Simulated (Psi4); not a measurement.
# InCl2F (SMILES [F][In]([Cl])[Cl]): PBE0/def2-SVP (core potential)

What is the vertical singlet–triplet gap of InCl2F at PBE0/def2-SVP (core potential)? 

The results are computed with Psi4 1.11.

22 further runs of the same task are left out: 19 that didn't finish, 3 set aside as unsound or not needed.

### 1 The molecule

The species is InCl2F (4 atoms), meant as a singlet with charge 0. As SMILES, `[F][In]([Cl])[Cl]`. Geometry: relaxed at PBE0-D4/def2-TZVP.

Bond lengths: F1–In2 1.926 Å, In2–Cl3 2.285 Å, In2–Cl4 2.285 Å. Angles: F1–In2–Cl3 117.6°, F1–In2–Cl4 117.6°, Cl3–In2–Cl4 124.8°.

### 2 The energy at PBE0/def2-SVP (core potential)

File job.py:

```python
import psi4

psi4.set_memory('2200 MB')
psi4.set_num_threads(1)
psi4.core.set_output_file('output.dat', False)

geom = psi4.geometry("""
0 1
F      0.230900     0.992100     1.678900
In     0.019100     0.009200     0.035600
Cl     1.200200    -1.933300    -0.195800
Cl    -1.394700     0.871700    -1.539000
symmetry c1
no_reorient
no_com
""")

psi4.set_options({
    'basis': 'def2-SVP',
    'reference': 'rks',
    'puream': True,
    'e_convergence': 1e-09,
    'd_convergence': 1e-08,
    'scf_type': 'pk',
    'dft_radial_points': 99,
    'dft_spherical_points': 590,
})

E, wfn = psi4.energy("pbe0", return_wfn=True)
psi4.oeprop(wfn, "LOWDIN_CHARGES", "MAYER_INDICES", "QUADRUPOLE")
print(f'pbe0 energy: {E:.10f} Eh')
```

Started as:

```console
$ python job.py
```

output.dat:

```text
[...]
    !!!  WARNING: ECP capability is in beta. Please check occupations closely.  !!!
[...]
  Running in c1 symmetry.
[...]
  Nuclear repulsion =  299.904224814640884
[...]
  Multiplicity = 1
[...]
  Nalpha       = 32
  Nbeta        = 32
[...]
    Number of basis functions: 76
[...]
   @RKS iter   1: -1209.60514593595622   -1.08831e+00   7.32893e-03 ADIIS/DIIS
[...]
   @RKS iter  11: -1209.72707630028231   -1.27329e-11   9.98896e-09 DIIS
[...]
    Orbital Energies [Eh]
    ---------------------
    Doubly Occupied:
       1A   -101.695161     2A   -101.695151     3A    -24.732678
       4A     -9.545923     5A     -9.545914     6A     -7.285266
       7A     -7.285255     8A     -7.278720     9A     -7.278710
      10A     -7.278108    11A     -7.278096    12A     -4.788174
      13A     -3.189604    14A     -3.182402    15A     -3.179861
      16A     -1.136322    17A     -0.891884    18A     -0.886592
      19A     -0.858093    20A     -0.855787    21A     -0.848870
      22A     -0.816412    23A     -0.810296    24A     -0.486290
      25A     -0.413923    26A     -0.413276    27A     -0.400947
      28A     -0.379471    29A     -0.362572    30A     -0.352870
      31A     -0.351816    32A     -0.348415
[...]
  @RKS Final Energy: -1209.72707630028231
   => Energetics <=
    Nuclear Repulsion Energy =            299.9042248146408838
    One-Electron Energy =               -2342.9911115659042480
    Two-Electron Energy =                 896.5161354768960109
    DFT Exchange-Correlation Energy =     -63.1563250259148674
    Empirical Dispersion Energy =           0.0000000000000000
    VV10 Nonlocal Energy =                  0.0000000000000000
    Total Energy =                      -1209.7270763002823060
[...]
 Multipole Moments:
 ------------------------------------------------------------------------------------
     Multipole            Electronic (a.u.)      Nuclear  (a.u.)        Total (a.u.)
 ------------------------------------------------------------------------------------
 L = 1.  Multiply by 2.5417464519 to convert [e a0] to [Debye]
 Dipole X            :          1.5218296           -1.5633704           -0.0415408
 Dipole Y            :         16.6730448          -16.8659946           -0.1929499
 Dipole Z            :         25.4420521          -25.7643370           -0.3222849
 Magnitude           :                                                    0.3779191
 L = 2.  Multiply by 1.3450342976 to convert [e a0^2] to [Debye ang]
 Quadrupole XX       :       -245.7448009          207.2783603          -38.4664406
 Quadrupole XY       :        209.6740075         -207.2947422            2.3792653
[...]
```

The script printed:

```text
pbe0 energy: -1209.7270763003 Eh
```

Wall time 5.4 s (1 thread of Intel Xeon 6975P-C (Granite Rapids), shared host); peak memory 0.61 GiB.

### 3 The triplet, same level

File job.in:

```
memory 2200 mb

molecule m {
  0 3
  F      0.43633776     1.87479729     3.17266119
  In     0.03609377     0.01738548     0.06727425
  Cl     2.26804929    -3.65340752    -0.37000838
  Cl    -2.63560103     1.64727426    -2.90828851
  units au
  symmetry c1
  no_reorient
  no_com
}

set globals {
  basis                def2-SVP
  reference            uks
  puream               true
  e_convergence        1e-09
  d_convergence        1e-08
  scf_type             pk
  dft_radial_points    99
  dft_spherical_points 590
  maxiter              100
}

energy_value, wavefunction = energy("pbe0", return_wfn=True)
```

Started as:

```console
$ psi4 job.in job.out -n 1
```

job.out:

```text
[...]
    !!!  WARNING: ECP capability is in beta. Please check occupations closely.  !!!
[...]
  Running in c1 symmetry.
[...]
  Nuclear repulsion =  299.904224818262151
[...]
  Multiplicity = 3
[...]
  Nalpha       = 33
  Nbeta        = 31
[...]
    Number of basis functions: 76
[...]
   @UKS iter   1: -1209.37535968529005   -8.57495e-01   8.06712e-03 DIIS/ADIIS
[...]
   @UKS iter  31: -1209.54304749126163   -4.32010e-12   5.42712e-09 DIIS
[...]
   @S^2 Observed:                2.005156409E+00
[...]
    Orbital Energies [Eh]
    ---------------------
    Alpha Occupied:
       1A   -101.731199     2A   -101.731181     3A    -24.685082
       4A     -9.583631     5A     -9.583614     6A     -7.326833
       7A     -7.326810     8A     -7.317577     9A     -7.317561
      10A     -7.313608    11A     -7.313591    12A     -4.736989
      13A     -3.134022    14A     -3.133692    15A     -3.128426
      16A     -1.095260    17A     -0.907741    18A     -0.902931
      19A     -0.808463    20A     -0.803333    21A     -0.800768
      22A     -0.798326    23A     -0.797335    24A     -0.493649
      25A     -0.431998    26A     -0.425337    27A     -0.410556
      28A     -0.395544    29A     -0.382964    30A     -0.382319
      31A     -0.353944    32A     -0.351723    33A     -0.169922
[...]
  @UKS Final Energy: -1209.54304749126163
   => Energetics <=
    Nuclear Repulsion Energy =            299.9042248182621506
    One-Electron Energy =               -2343.1482259658564544
    Two-Electron Energy =                 896.8462933787360498
    DFT Exchange-Correlation Energy =     -63.1453397224033068
    Empirical Dispersion Energy =           0.0000000000000000
    VV10 Nonlocal Energy =                  0.0000000000000000
    Total Energy =                      -1209.5430474912616319
[...]
 Multipole Moments:
 ------------------------------------------------------------------------------------
     Multipole            Electronic (a.u.)      Nuclear  (a.u.)        Total (a.u.)
 ------------------------------------------------------------------------------------
 L = 1.  Multiply by 2.5417464519 to convert [e a0] to [Debye]
 Dipole X            :          1.4466987           -1.5633706           -0.1166718
 Dipole Y            :         16.3248091          -16.8659947           -0.5411857
 Dipole Z            :         24.8591317          -25.7643372           -0.9052055
 Magnitude           :                                                    1.0610802
[...]
```

It took 15 s on 1 thread of Intel Xeon 6975P-C (Granite Rapids), shared host; peak memory 0.61 GiB.

### 4 Results

At PBE0/def2-SVP (core potential):

```
                                        quantity           value
                           singlet: total energy  -1209.72708 Eh
                          singlet: dipole moment          0.96 D
                            singlet: HOMO energy        -9.48 eV
                            singlet: LUMO energy        -2.88 eV
                          singlet: HOMO–LUMO gap         6.60 eV
                           triplet: total energy  -1209.54305 Eh
                          triplet: dipole moment          2.70 D
     triplet: HOMO energy (highest over α and β)        -4.62 eV
                                   triplet: ⟨S²⟩           2.005
vertical energy of the triplet above the singlet        5.008 eV
```

**Reading.** At this shape the triplet lies 5.01 eV (115 kcal/mol) above the singlet.
